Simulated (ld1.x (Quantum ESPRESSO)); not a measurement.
# Pseudopotential generation for nickel: RRKJ, LDA (PW92), part 2 of 2

Do these settings give a usable potential? It is generated, then checked for transferability, scattering, ghosts and hardness.

ld1.x (Quantum ESPRESSO) 7.5; LDA (PW92), scalar-relativistic. The steps go on from the part before.

### Step 3. Testing the new file in other configurations

Ni.test.in

```
 &input
   title='Ni', zed=28., rel=1, dft='PW', iswitch=2,
   config='[Ar] 3d8 4s2 4p0'
 /
 &test
   file_pseudo='Ni.UPF', nconf=10,
   configts(1)='3s2 3p6 3d8 4s2 4p0',
   configts(2)='3s2 3p6 3d8 4s1 4p0',
   configts(3)='3s2 3p6 3d8 4s0 4p0',
   configts(4)='3s2 3p6 3d7 4s0 4p0',
   configts(5)='3s2 3p6 3d8 4s1 4p1',
   configts(6)='3s2 3p6 3d8 4s0 4p2',
   configts(7)='3s2 3p6 3d6 4s0 4p0',
   configts(8)='3s1 3p6 3d8 4s2 4p0',
   configts(9)='3s2 3p6 3d8 4s2 4p0', lsdts(9)=1,
   configts(10)='3s2 3p6 3d8 4s1 4p0', lsdts(10)=1
 /
```

Started as:

```sh
$ ld1.x < Ni.test.in > Ni.test.out
```

Ni.test.out, the pseudopotential blocks:

```text
     ---------------------- Testing the pseudopotential ----------------------

     Ni
     scalar relativistic calculation

     atomic number is 28.00   valence charge is 18.00
     dft =PW   lsd =0 sic =0 latt =0  beta=0.20 tr2=1.0E-14
     mesh =1195 r(mesh) =  98.77016 xmin = -7.00 dx = 0.01250

     n l     nl             e AE (Ry)        e PS (Ry)    De AE-PS (Ry)
     1 0     3S   1( 2.00)       -8.12167       -8.12166       -0.00001
     2 1     3P   1( 6.00)       -5.23750       -5.23750        0.00000
     3 2     3D   1( 8.00)       -0.67180       -0.67181        0.00001
     2 0     4S   1( 2.00)       -0.43067       -0.45858        0.02791  !
     3 1     4P   1( 0.00)       -0.09830       -0.09890        0.00060

     eps = 6.3E-15  iter = 19

     Etot =   -3036.119779 Ry,   -1518.059890 Ha,  -41308.514002 eV
     Etotps =  -339.087200 Ry,    -169.543600 Ha,   -4613.516382 eV

     Ekin =     189.358845 Ry,      94.679423 Ha,    2576.358341 eV
     Encl =    -807.891147 Ry,    -403.945574 Ha,  -10991.919027 eV
     Ehrt =     295.391033 Ry,     147.695516 Ha,    4018.999742 eV
     Ecxc =     -32.454686 Ry,     -16.227343 Ha,    -441.568502 eV
     Epseu=      16.508756 Ry,       8.254378 Ha,     224.613065 eV

     ---------------------- End of pseudopotential test ----------------------

     ---------------------- Testing the pseudopotential ----------------------

     Ni
     [...]
     n l     nl             e AE (Ry)        e PS (Ry)    De AE-PS (Ry)
     1 0     3S   1( 2.00)       -8.79713       -8.81827        0.02114  !
     2 1     3P   1( 6.00)       -5.91373       -5.93462        0.02089  !
     3 2     3D   1( 8.00)       -1.34235       -1.36253        0.02018  !
     2 0     4S   1( 1.00)       -0.99266       -1.03932        0.04666  !
     3 1     4P   1( 0.00)       -0.57281       -0.58104        0.00823  !

     eps = 7.4E-15  iter = 16

     Etot =   -3035.414623 Ry,   -1517.707312 Ha,  -41298.919866 eV
     Etotps =  -338.344919 Ry,    -169.172460 Ha,   -4603.417143 eV
     dEtot_ae =       0.705156 Ry
     dEtot_ps =       0.742280 Ry,   Delta E=      -0.037124 Ry

     [...]
     ---------------------- End of pseudopotential test ----------------------

     ---------------------- Testing the pseudopotential ----------------------

     Ni
     [...]
     n l     nl             e AE (Ry)        e PS (Ry)    De AE-PS (Ry)
     1 0     3S   1( 2.00)       -9.57527       -9.62385        0.04858  !
     2 1     3P   1( 6.00)       -6.69241       -6.74005        0.04763  !
     3 2     3D   1( 8.00)       -2.11016       -2.15579        0.04563  !
     2 0     4S   1( 0.00)       -1.60490       -1.67564        0.07073  !
     3 1     4P   1( 0.00)       -1.10631       -1.12634        0.02003  !

     eps = 4.1E-15  iter = 19

     Etot =   -3034.117141 Ry,   -1517.058571 Ha,  -41281.266723 eV
     Etotps =  -336.989438 Ry,    -168.494719 Ha,   -4584.974884 eV
     dEtot_ae =       2.002638 Ry
     dEtot_ps =       2.097761 Ry,   Delta E=      -0.095123 Ry

     [...]
     ---------------------- End of pseudopotential test ----------------------

     ---------------------- Testing the pseudopotential ----------------------

     Ni
     [...]
     n l     nl             e AE (Ry)        e PS (Ry)    De AE-PS (Ry)
     1 0     3S   1( 2.00)      -11.03059      -11.09249        0.06190  !
     2 1     3P   1( 6.00)       -8.13176       -8.19107        0.05931  !
     3 2     3D   1( 7.00)       -3.48316       -3.53752        0.05436  !
     2 0     4S   1( 0.00)       -2.46586       -2.57265        0.10679  !
     3 1     4P   1( 0.00)       -1.86613       -1.89406        0.02793  !

     eps = 5.2E-15  iter = 17

     Etot =   -3031.338647 Ry,   -1515.669324 Ha,  -41243.463385 eV
     Etotps =  -334.160409 Ry,    -167.080204 Ha,   -4546.483975 eV
     dEtot_ae =       4.781132 Ry
     dEtot_ps =       4.926791 Ry,   Delta E=      -0.145659 Ry

     [...]
     ---------------------- End of pseudopotential test ----------------------

     ---------------------- Testing the pseudopotential ----------------------

     Ni
     [...]
     n l     nl             e AE (Ry)        e PS (Ry)    De AE-PS (Ry)
     1 0     3S   1( 2.00)       -8.26601       -8.28317        0.01715  !
     2 1     3P   1( 6.00)       -5.38211       -5.39889        0.01678  !
     3 2     3D   1( 8.00)       -0.81255       -0.82824        0.01569  !
     2 0     4S   1( 1.00)       -0.52208       -0.56044        0.03835  !
     3 1     4P   1( 1.00)       -0.16599       -0.17205        0.00606  !

     eps = 6.9E-16  iter = 23

     Etot =   -3035.775928 Ry,   -1517.887964 Ha,  -41303.835667 eV
     Etotps =  -338.713649 Ry,    -169.356824 Ha,   -4608.433964 eV
     dEtot_ae =       0.343851 Ry
     dEtot_ps =       0.373551 Ry,   Delta E=      -0.029699 Ry

     [...]
     ---------------------- End of pseudopotential test ----------------------

     ---------------------- Testing the pseudopotential ----------------------

     Ni
     [...]
     n l     nl             e AE (Ry)        e PS (Ry)    De AE-PS (Ry)
     1 0     3S   1( 2.00)       -8.38872       -8.42307        0.03435  !
     2 1     3P   1( 6.00)       -5.50492       -5.53839        0.03347  !
     3 2     3D   1( 8.00)       -0.93121       -0.96216        0.03096  !
     2 0     4S   1( 0.00)       -0.59409       -0.64128        0.04719  !
     3 1     4P   1( 2.00)       -0.21610       -0.22592        0.00983  !

     eps = 3.2E-15  iter = 20

     Etot =   -3035.408608 Ry,   -1517.704304 Ha,  -41298.838027 eV
     Etotps =  -338.311447 Ry,    -169.155723 Ha,   -4602.961728 eV
     dEtot_ae =       0.711171 Ry
     dEtot_ps =       0.775753 Ry,   Delta E=      -0.064582 Ry

     [...]
     ---------------------- End of pseudopotential test ----------------------

     ---------------------- Testing the pseudopotential ----------------------

     Ni
     [...]
     n l     nl             e AE (Ry)        e PS (Ry)    De AE-PS (Ry)
     1 0     3S   1( 2.00)      -12.68138      -12.75455        0.07316  !
     2 1     3P   1( 6.00)       -9.76275       -9.83024        0.06749  !
     3 2     3D   1( 6.00)       -5.05553       -5.11237        0.05684  !
     2 0     4S   1( 0.00)       -3.43032       -3.58956        0.15924  !
     3 1     4P   1( 0.00)       -2.74019       -2.77698        0.03679  !

     eps = 7.0E-15  iter = 15

     Etot =   -3027.084962 Ry,   -1513.542481 Ha,  -41185.589047 eV
     Etotps =  -329.850236 Ry,    -164.925118 Ha,   -4487.841087 eV
     dEtot_ae =       9.034818 Ry
     dEtot_ps =       9.236964 Ry,   Delta E=      -0.202146 Ry

     [...]
     ---------------------- End of pseudopotential test ----------------------

     ---------------------- Testing the pseudopotential ----------------------

     Ni
     [...]
     n l     nl             e AE (Ry)        e PS (Ry)    De AE-PS (Ry)
     1 0     3S   1( 1.00)       -9.40128       -9.39563       -0.00565  !
     2 1     3P   1( 6.00)       -6.50157       -6.49228       -0.00928  !
     3 2     3D   1( 8.00)       -1.85855       -1.85351       -0.00504  !
     2 0     4S   1( 2.00)       -1.13021       -1.18047        0.05026  !
     3 1     4P   1( 0.00)       -0.66269       -0.66380        0.00111

     eps = 7.6E-15  iter = 21

     Etot =   -3027.383402 Ry,   -1513.691701 Ha,  -41189.649537 eV
     Etotps =  -330.351254 Ry,    -165.175627 Ha,   -4494.657784 eV
     dEtot_ae =       8.736377 Ry
     dEtot_ps =       8.735946 Ry,   Delta E=       0.000431 Ry

     [...]
     ---------------------- End of pseudopotential test ----------------------

     ---------------------- Testing the pseudopotential ----------------------

     Ni
     [...]
     n l     nl             e AE (Ry)        e PS (Ry)    De AE-PS (Ry)
     1 0     3S   1( 1.00)       -8.19338       -8.20450        0.01113  !
     2 1     3P   1( 3.00)       -5.30740       -5.31855        0.01115  !
     3 2     3D   1( 5.00)       -0.73429       -0.74163        0.00734  !
     2 0     4S   1( 1.00)       -0.44270       -0.47216        0.02946  !
     3 1     4P   1( 0.00)       -0.10247       -0.10312        0.00065
     1 0     3S   2( 1.00)       -8.03231       -8.01828       -0.01403  !
     2 1     3P   2( 3.00)       -5.15063       -5.13695       -0.01368  !
     3 2     3D   2( 3.00)       -0.59575       -0.58701       -0.00873  !
     2 0     4S   2( 1.00)       -0.41766       -0.44388        0.02621  !
     3 1     4P   2( 0.00)       -0.09433       -0.09502        0.00070

     eps = 6.1E-15  iter = 23

     Etot =   -3036.189067 Ry,   -1518.094534 Ha,  -41309.456715 eV
     Etotps =  -339.164548 Ry,    -169.582274 Ha,   -4614.568763 eV
     dEtot_ae =      -0.069288 Ry
     dEtot_ps =      -0.077349 Ry,   Delta E=       0.008061 Ry

     [...]
     ---------------------- End of pseudopotential test ----------------------

     ---------------------- Testing the pseudopotential ----------------------

     Ni
     [...]
     n l     nl             e AE (Ry)        e PS (Ry)    De AE-PS (Ry)
     1 0     3S   1( 1.00)       -8.86336       -8.89622        0.03286  !
     2 1     3P   1( 3.00)       -5.97883       -6.01082        0.03199  !
     3 2     3D   1( 5.00)       -1.40565       -1.43327        0.02761  !
     2 0     4S   1( 1.00)       -1.03446       -1.08268        0.04822  !
     3 1     4P   1( 0.00)       -0.60439       -0.61258        0.00818  !
     1 0     3S   2( 1.00)       -8.69945       -8.70379        0.00435
     2 1     3P   2( 3.00)       -5.81757       -5.82276        0.00519  !
     3 2     3D   2( 3.00)       -1.24904       -1.25831        0.00926  !
     2 0     4S   2( 0.00)       -0.92564       -0.97030        0.04466  !
     3 1     4P   2( 0.00)       -0.52029       -0.52893        0.00863  !

     eps = 7.0E-15  iter = 34

     Etot =   -3035.519500 Ry,   -1517.759750 Ha,  -41300.346790 eV
     Etotps =  -338.459898 Ry,    -169.229949 Ha,   -4604.981507 eV
     dEtot_ae =       0.600279 Ry
     dEtot_ps =       0.627302 Ry,   Delta E=      -0.027023 Ry

     [...]
     ---------------------- End of pseudopotential test ----------------------
```

The tests as a table, with energies relative to 3s2 3p6 3d8 4s2 4p0. Spin-polarised rows fill open shells by Hund's rule and count from the unpolarised reference.

| valence configuration | charge | ΔE all-electron (eV) | error AE − PS (meV) |
| --- | --- | --- | --- |
| 3s2 3p6 3d8 4s1 4p0 | +1 | 9.594 | -505 |
| 3s2 3p6 3d8 4s0 4p0 | +2 | 27.247 | -1294 |
| 3s2 3p6 3d7 4s0 4p0 | +3 | 65.051 | -1982 |
| 3s2 3p6 3d8 4s1 4p1 | 0 | 4.678 | -404 |
| 3s2 3p6 3d8 4s0 4p2 | 0 | 9.676 | -879 |
| 3s2 3p6 3d6 4s0 4p0 | +4 | 122.925 | -2750 |
| 3s1 3p6 3d8 4s2 4p0 | +1 | 118.864 | +5.9 |
| 3s2 3p6 3d8 4s2 4p0 (spin-polarised) | 0 | -0.943 | +110 |
| 3s2 3p6 3d8 4s1 4p0 (spin-polarised) | +1 | 8.167 | -368 |

### Step 4. Scattering by logarithmic derivatives

Taken from the files of the generation run. The phase is arctan(r·u′/u) with u = r·R, unwrapped, with energies in Ry. A pole is an energy at which the radial function vanishes at the test radius. The pseudo phase is shifted by a multiple of π to meet the all-electron one at the reference energy. Levels narrower than the energy grid can be missing from the poles. The last column is the largest difference on the grid between −1 and +1 Ry.

| channel | radius (bohr) | reference (Ry) | poles AE | poles PS | window around the reference with phases within 0.05 rad (Ry) | largest difference near zero (rad) |
| --- | --- | --- | --- | --- | --- | --- |
| s | 1.25 | -8.12 | -6.68 | -6.69 | below 0.5 | 0.057 |
| p | 1.25 | -5.24 | -3.51 | -3.51 | the whole range | 0.003 |
| d | 1.25 | -0.67 | 1.46 | 1.48 | the whole range | 0.002 |

Phases (rad) along the scan:

| E (Ry) | s AE | s PS | d AE | d PS |
| --- | --- | --- | --- | --- |
| -10.00 | 0.824 | 0.818 | 1.312 | 1.312 |
| -9.52 | 0.488 | 0.481 | 1.305 | 1.305 |
| -9.04 | -0.203 | -0.210 | 1.297 | 1.297 |
| -8.56 | -0.906 | -0.907 | 1.288 | 1.288 |
| -8.08 | -1.251 | -1.251 | 1.278 | 1.279 |
| -7.60 | -1.418 | -1.418 | 1.267 | 1.268 |
| -7.12 | -1.513 | -1.514 | 1.255 | 1.256 |
| -6.64 | -1.575 | -1.576 | 1.241 | 1.242 |
| -6.16 | -1.619 | -1.621 | 1.225 | 1.226 |
| -5.68 | -1.653 | -1.656 | 1.206 | 1.206 |
| -5.20 | -1.681 | -1.685 | 1.183 | 1.184 |
| -4.72 | -1.704 | -1.709 | 1.155 | 1.156 |
| -4.24 | -1.725 | -1.731 | 1.119 | 1.120 |
| -3.76 | -1.744 | -1.751 | 1.072 | 1.074 |
| -3.28 | -1.762 | -1.771 | 1.008 | 1.010 |
| -2.80 | -1.780 | -1.790 | 0.914 | 0.916 |
| -2.32 | -1.797 | -1.810 | 0.763 | 0.765 |
| -1.84 | -1.815 | -1.831 | 0.498 | 0.501 |
| -1.36 | -1.833 | -1.852 | 0.023 | 0.025 |
| -0.88 | -1.851 | -1.876 | -0.592 | -0.592 |
| -0.40 | -1.871 | -1.902 | -1.033 | -1.033 |
| 0.08 | -1.893 | -1.932 | -1.277 | -1.276 |
| 0.56 | -1.917 | -1.967 | -1.420 | -1.418 |
| 1.04 | -1.943 | -2.008 | -1.512 | -1.510 |
| 1.52 | -1.972 | -2.058 | -1.579 | -1.575 |
| 2.00 | -2.006 | -2.122 | -1.629 | -1.625 |
| 2.48 | -2.045 | -2.205 | -1.671 | -1.666 |
| 2.96 | -2.090 | -2.318 | -1.707 | -1.701 |
| 3.44 | -2.144 | -2.477 | -1.740 | -1.733 |
| 3.92 | -2.210 | -2.704 | -1.772 | -1.762 |
| 4.40 | -2.291 | -3.019 | -1.802 | -1.791 |
| 4.88 | -2.391 | -3.394 | -1.834 | -1.820 |

### Step 5. Cutoff and ghost test in a Bessel basis

This step uses the generator's waves and projectors in a separate script. Basis: spherical Bessel functions vanishing at 20 bohr, q² up to the cutoff; potential fixed at the reference.

All-electron valence levels (Ry): 3s -8.1217, 4s -0.4307, 3p -5.2375, 4p -0.0983, 3d -0.6718. The lowest levels of each channel (Ry) by cutoff; the last column sums, over occupied levels, occupation times the distance from the level at 400 Ry. A positive value at high cutoff is not a bound level.

| cutoff (Ry) | s #1 | s #2 | p #1 | p #2 | d #1 | f #1 | Σ f·Δε (mRy) |
| --- | --- | --- | --- | --- | --- | --- | --- |
| 8 | -6.8507 | -0.3096 | -1.4746 | -0.0031 | 0.0643 | 0.1143 | 31306.9 |
| 21 | -7.9620 | -0.4470 | -3.7359 | -0.0546 | 0.0636 | 0.1143 | 15236.4 |
| 50 | -8.0562 | -0.4555 | -5.1603 | -0.0951 | 0.0594 | 0.1143 | 6450.3 |
| 90 | -8.1206 | -0.4560 | -5.2374 | -0.0988 | -0.3446 | 0.1143 | 2626.8 |
| 180 | -8.1217 | -0.4585 | -5.2375 | -0.0989 | -0.6715 | 0.1143 | 2.9 |
| 260 | -8.1217 | -0.4586 | -5.2375 | -0.0989 | -0.6718 | 0.1143 | 0.3 |
| 350 | -8.1217 | -0.4586 | -5.2375 | -0.0989 | -0.6719 | 0.1143 | 0.0 |
| 400 | -8.1217 | -0.4586 | -5.2375 | -0.0989 | -0.6719 | 0.1143 | 0.0 |

The sum stays within 10 mRy from 180 Ry and within 1 mRy from 260 Ry. The sum leaves out empty levels, which can need more. Ghost test: no level below the all-electron spectrum of its channel (s, p, d, f tested).

### Step 6. Summary of results

The summary covers parts 1 to 2.

```
                                                quantity                               value
               cutoffs for 10 and 1 mRy, occupied levels                   180 Ry and 260 Ry
                                            bound ghosts                          none found
                       largest miss of a reference level                        380 meV (4s)
         largest test error (AE − PS), unpolarised tests  -2750 meV, for 3s2 3p6 3d6 4s0 4p0
largest phase difference near zero energy, channels read                           0.057 rad
```

**Reading.** Already in the reference configuration the 4s level is off by 380 meV; it has no partial wave or projector of its own. By total energies transferability is poor: the largest error is 2750 meV on 122.9 eV, for 3s2 3p6 3d6 4s0 4p0. That test lies far up in energy; among those under 40 eV, nearer to bonding, the largest error is 1294 meV. The potential is very hard: the looser tolerance needs 180 Ry. The slowest occupied level is 3d: taken alone it needs 180 Ry to come within 1 mRy, against 140 Ry for 4s. It is free of bound ghosts as far as tested. Of the channels read, s scatters worst near zero energy, by up to 0.06 rad.

Time and hardware: the calculation behind this took 2.4 s of wall time on one thread of Intel Xeon 6975P-C. The machine was shared, so the time is rough.
